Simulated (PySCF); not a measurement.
# MP2/def2-TZVPPD run of CuNH2 (SMILES [NH2][Cu])

Aim: the vertical singlet–triplet gap of CuNH2 at MP2/def2-TZVPPD, from 2 runs. The job is set up through a Python script.

Program for the calculation: PySCF 2.14.0.

## (1) The molecule

CuNH2: 4 atoms, total charge 0, spin state singlet. As SMILES, `[NH2][Cu]`. Geometry: relaxed at PBE0-D4/def2-TZVP.

Bond lengths: N1–Cu2 1.830 Å, N1–H3 1.019 Å, N1–H4 1.019 Å. Angles: Cu2–N1–H3 107.0°, Cu2–N1–H4 107.0°, H3–N1–H4 104.5°.

## (2) A single-point energy at MP2/def2-TZVPPD

File calc.py:

```python
from pyscf import gto, mp

mol = gto.M(
    atom='''
N     -0.524021     0.474132     0.222043
Cu     2.614625    -0.569941     1.233235
H     -1.629700    -1.098876     0.104880
H     -0.356024     1.080734    -1.598519
''',
    max_memory=1860,
    verbose=3,
    basis='def2-tzvppd',
    unit='bohr',
)

mf = mol.RHF()
mf.conv_tol = 1e-10
mf.kernel()
if not mf.converged:
    mf = mf.newton().run(mf.mo_coeff, mf.mo_occ)

pt = mp.MP2(mf, frozen=6).run()
e_tot = pt.e_tot
print('Final energy', e_tot)
```

Started as:

```console
$ OMP_NUM_THREADS=1 python calc.py
```

Output:

```text
converged SCF energy = -1694.53698025923
E(RMP2) = -1695.63661974672  E_corr = -1.09963948749152
E(SCS-RMP2) = -1695.54994115414  E_corr = -1.01296089490487
Final energy -1695.6366197467223
```

It took 5.7 s on 1 thread of Intel Xeon Platinum 8488C (Sapphire Rapids), shared host; peak memory 0.59 GiB.

## (3) The triplet, same level

File calc.py:

```python
from pyscf import gto, scf, mp

mol = gto.Mole()
mol.atom = [
    ('N', (-0.277300, 0.250900, 0.117500)),
    ('Cu', (1.383600, -0.301600, 0.652600)),
    ('H', (-0.862400, -0.581500, 0.055500)),
    ('H', (-0.188400, 0.571900, -0.845900)),
]
mol.verbose = 3
mol.basis = 'def2-tzvppd'
mol.max_memory = 1860
mol.spin = 2
mol.build()

mf = scf.UHF(mol)
mf.conv_tol = 1e-10
mf.kernel()
if not mf.converged:
    mf = mf.newton().run(mf.mo_coeff, mf.mo_occ)

pt = mp.MP2(mf, frozen=6).run()
energy = pt.e_tot
print('E(%s) = %.9f' % ('MP2', energy))
```

Started as:

```console
$ OMP_NUM_THREADS=1 python calc.py
```

Output:

```text
WARN: HOMO -0.0367511473742468 >= LUMO -0.246089716913424

converged SCF energy = -1694.48249162616  <S^2> = 2.0290497  2S+1 = 3.0193044
E(UMP2) = -1695.54626991747  E_corr = -1.06377829130924
E(SCS-UMP2) = -1695.4589101215  E_corr = -0.976418495341124
E(MP2) = -1695.546269917
```

Wall time 15 s (1 thread of Intel Xeon Platinum 8488C (Sapphire Rapids), shared host); peak memory 0.62 GiB.

## (4) What came out

At MP2/def2-TZVPPD, 6 core orbitals frozen:

```
                                                           quantity           value
                                              singlet: total energy  -1695.63662 Eh
                      singlet: dipole moment (Hartree–Fock density)          4.71 D
                       singlet: HOMO energy (Hartree–Fock orbitals)        -8.71 eV
                       singlet: LUMO energy (Hartree–Fock orbitals)         0.18 eV
                     singlet: HOMO–LUMO gap (Hartree–Fock orbitals)         8.89 eV
               singlet: correlation energy (6 core orbitals frozen)     -1099.6 mEh
                                              triplet: total energy  -1695.54627 Eh
                      triplet: dipole moment (Hartree–Fock density)          3.79 D
triplet: HOMO energy (Hartree–Fock orbitals) (highest over α and β)        -5.69 eV
 triplet: LUMO energy (Hartree–Fock orbitals) (lowest over α and β)         0.11 eV
               triplet: correlation energy (6 core orbitals frozen)     -1063.8 mEh
                         triplet: ⟨S²⟩ of the reference determinant           2.029
                   vertical energy of the triplet above the singlet        2.459 eV
```

**Reading.** At this shape the triplet lies 2.46 eV (237 kJ/mol) above the singlet. Mulliken charges (singlet) of the mean-field density run from -0.51 on N1 to +0.39 on Cu2; in a basis this large or diffuse they mean little. Mulliken charges (triplet) of the mean-field density run from -0.30 on N1 to +0.18 on H3; in a basis this large or diffuse they mean little.
